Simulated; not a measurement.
# RbPt2: a trial structure relaxed, part 3 of 3

Aim: relax RbPt2 from this start, YCd2 type (P-3m1, No. 164), and see where it ends.

DFT PBE, scalar-relativistic, plane waves, PAW. The steps go on from the part before.

## Step 4: The relaxation

Contents of input.yaml:

```yaml
crystal:
  lattice:
    - [4.3267911096, 0.0, 0.0]
    - [-2.1633955548, 3.7471110178, 0.0]
    - [0.0, 0.0, 5.4344180089]
  atoms:
    - { symbol: Rb, position: [0.0, 0.0, 0.0] }
    - { symbol: Pt, position: [0.3333333333, 0.6666666667, 0.5] }
    - { symbol: Pt, position: [0.6666666667, 0.3333333333, 0.5] }
basis:
  ecutwfc: 420
kpoints:
  mp_grid: { grid: [12, 12, 8] }
hamiltonian:
  xc: pbe
scf:
  occupations: { method: gaussian, width: 0.1 }
output:
  forces: true
  stress: true
  eigenvalues: true
  write_density: true
  write_potential: true
  elf: true
  volumetric_format: npy
relax:
  adjacent_minimum: "off"
  f_tol: 0.01
  max_steps: 80
  cell: { stress_tol: 0.05 }
```

Command:

```console
> dft run input.yaml --threads 1 --pin off --max-ram 2560MiB --backend cpu --events-out ev --progress --plain --runs-dir out
```

The log of the run, shortened:

```text
Warning: RAYON_NUM_THREADS=1 ignored (pool sized by the plan → 1); use --threads N
[...]
Pseudopotentials: kind: paw
Pseudopotential: Rb, paw, valence charge 9, recommended cutoff 420 eV (normal), Rb.paw
Pseudopotential: Pt, paw, valence charge 18, recommended cutoff 420 eV (normal), Pt.paw
Functional definition: PBE
[...]
Crystal: 3 atoms, lattice volume = 88.108 Å³
[...]
  cell:  # Å, volume = 87.9944 Å³
    - [4.3240066034719735, 0.0, 4.681746700005964e-35]
    - [-2.1620033017359868, 3.744699564738395, 3.6213436752310345e-36]
    - [3.920159757363839e-35, 3.920159757363839e-35, 5.434399127887506]
  atoms:
    - { symbol: Rb, position: [6.873620207844282e-36, -2.9446615238592292e-36, 3.6916133836554996e-37] }
    - { symbol: Pt, position: [0.3333333333333333, 0.6666666666666666, 0.5000000000000001] }
    - { symbol: Pt, position: [0.6666666666666666, 0.3333333333333333, 0.5000000000000001] }
```

Run time: 19 s. Hardware: 1 thread of Intel Xeon 6975P-C (Granite Rapids), shared host; peak memory 0.53 GiB.

Relaxation path:

| step | energy from step 1 (eV/cell) | largest force component (eV/Å) | pressure (GPa) | volume (Å³) |
| --- | --- | --- | --- | --- |
| 1 | 0.0000 | 0.0000 | -0.08 | 88.11 |
| 2 | 0.0000 | 0.0000 | 0.02 | 87.99 |
| 3 | 0.0000 | 0.0000 | 0.02 | 87.99 |

Step 1 is the start. Step 3 repeats the geometry before it on a plane-wave basis chosen anew for that cell, so its energy need not be comparable with the rows above.

|  | before | after | change |
| --- | --- | --- | --- |
| a (Å) | 4.327 | 4.324 | -0.1 % |
| b (Å) | 4.327 | 4.324 | -0.1 % |
| c (Å) | 5.434 | 5.434 | 0.0 % |
| volume (Å³/atom) | 29.37 | 29.33 | -0.1 % |
| shortest distance (Å) | 2.498 | 2.496 | -0.1 % |
| space group (0.01 Å) | P6/mmm | P6/mmm | same |

Forces and stress were held to the start's 24 operations: a distortion of lower symmetry was not tested.

Density in a lattice plane of the grid's cell (edges 4.32 and 4.32 Å, at 0.500 of the third edge), which holds Pt.

Ten even steps from ' ' (0.04 e/Å³) to '@' (11.61 e/Å³):
```
                                                
                  ........                      
              ..::::--::::..                    
            ..--==++++==--..                    
          ::==**##%%##**--..                    
        ..==**%%@@@@%%**--..                    
      ..--++%%@@@@@@##==::                      
      ..--**%%%%%%##==::..                      
    ..::--++****++==::..          ........      
      ..::------::..          ..::------::..    
        ........          ..::==++****++--::..  
                        ..::==##%%%%%%**--..    
                        ::==##@@@@@@%%++--..    
                      ..--**%%@@@@%%**==..      
                      ..--**##%%##**==::        
                      ..--==++++==--..          
                      ..::::--::::..            
                        ........                
                                                
                                                
```
Columns run along the first of these edges and rows up along the second, over one cell in 24 and 20 even steps from the bottom left corner. Atoms in the plane (fractional): Pt at (0.33, 0.67), Pt at (0.67, 0.33).

ELF in the same plane.

Values, 12 rows by 12 columns:
```
0.12 0.17 0.22 0.25 0.30 0.35 0.35 0.29 0.26 0.22 0.17 0.12
0.20 0.22 0.22 0.33 0.51 0.57 0.52 0.31 0.22 0.22 0.20 0.17
0.28 0.25 0.33 0.59 0.68 0.68 0.60 0.32 0.26 0.27 0.22 0.22
0.34 0.30 0.51 0.68 0.69 0.68 0.52 0.30 0.32 0.26 0.22 0.26
0.35 0.35 0.57 0.68 0.68 0.57 0.35 0.34 0.30 0.32 0.31 0.29
0.34 0.35 0.52 0.60 0.52 0.35 0.34 0.35 0.52 0.60 0.52 0.35
0.35 0.29 0.31 0.32 0.30 0.34 0.35 0.57 0.68 0.68 0.57 0.35
0.34 0.26 0.22 0.26 0.32 0.30 0.52 0.68 0.69 0.68 0.51 0.30
0.28 0.22 0.22 0.27 0.26 0.32 0.60 0.68 0.68 0.59 0.33 0.25
0.20 0.17 0.20 0.22 0.22 0.31 0.52 0.57 0.51 0.33 0.22 0.22
0.12 0.12 0.17 0.22 0.26 0.29 0.35 0.35 0.30 0.25 0.22 0.17
0.09 0.12 0.20 0.28 0.34 0.35 0.34 0.35 0.34 0.28 0.20 0.12
```
Columns run along the first of these edges and rows up along the second, over one cell in 12 and 12 even steps from the bottom left corner. Atoms in the plane (fractional): Pt at (0.33, 0.67), Pt at (0.67, 0.33).

Both are smooth fields of the valence electrons: close to the nuclei they are not physical.

## Step 5: Results

The summary covers parts 1 to 3. Changes of volume or cell count from the first structure of part 1.

Formation energies count from the elements, computed with the same settings in runs not shown here.

```
                          quantity                                                                       value
                              cell  a = 4.324 Å, b = 4.324 Å, c = 5.434 Å, α = 90.00°, β = 90.00°, γ = 120.00°
                       space group                                                            P6/mmm (No. 191)
                            volume                                                               29.33 Å³/atom
                   gap on the mesh                                                                none (metal)
formation energy from the elements                                                              +0.131 eV/atom
```

What this shows: The structure ended in another space group than at the start: P-3m1 to P6/mmm. The formation energy of +0.13 eV/atom is positive, so the elements lie lower than this structure; another structure of the compound can lie lower. The runs treat Pt without spin-orbit coupling.
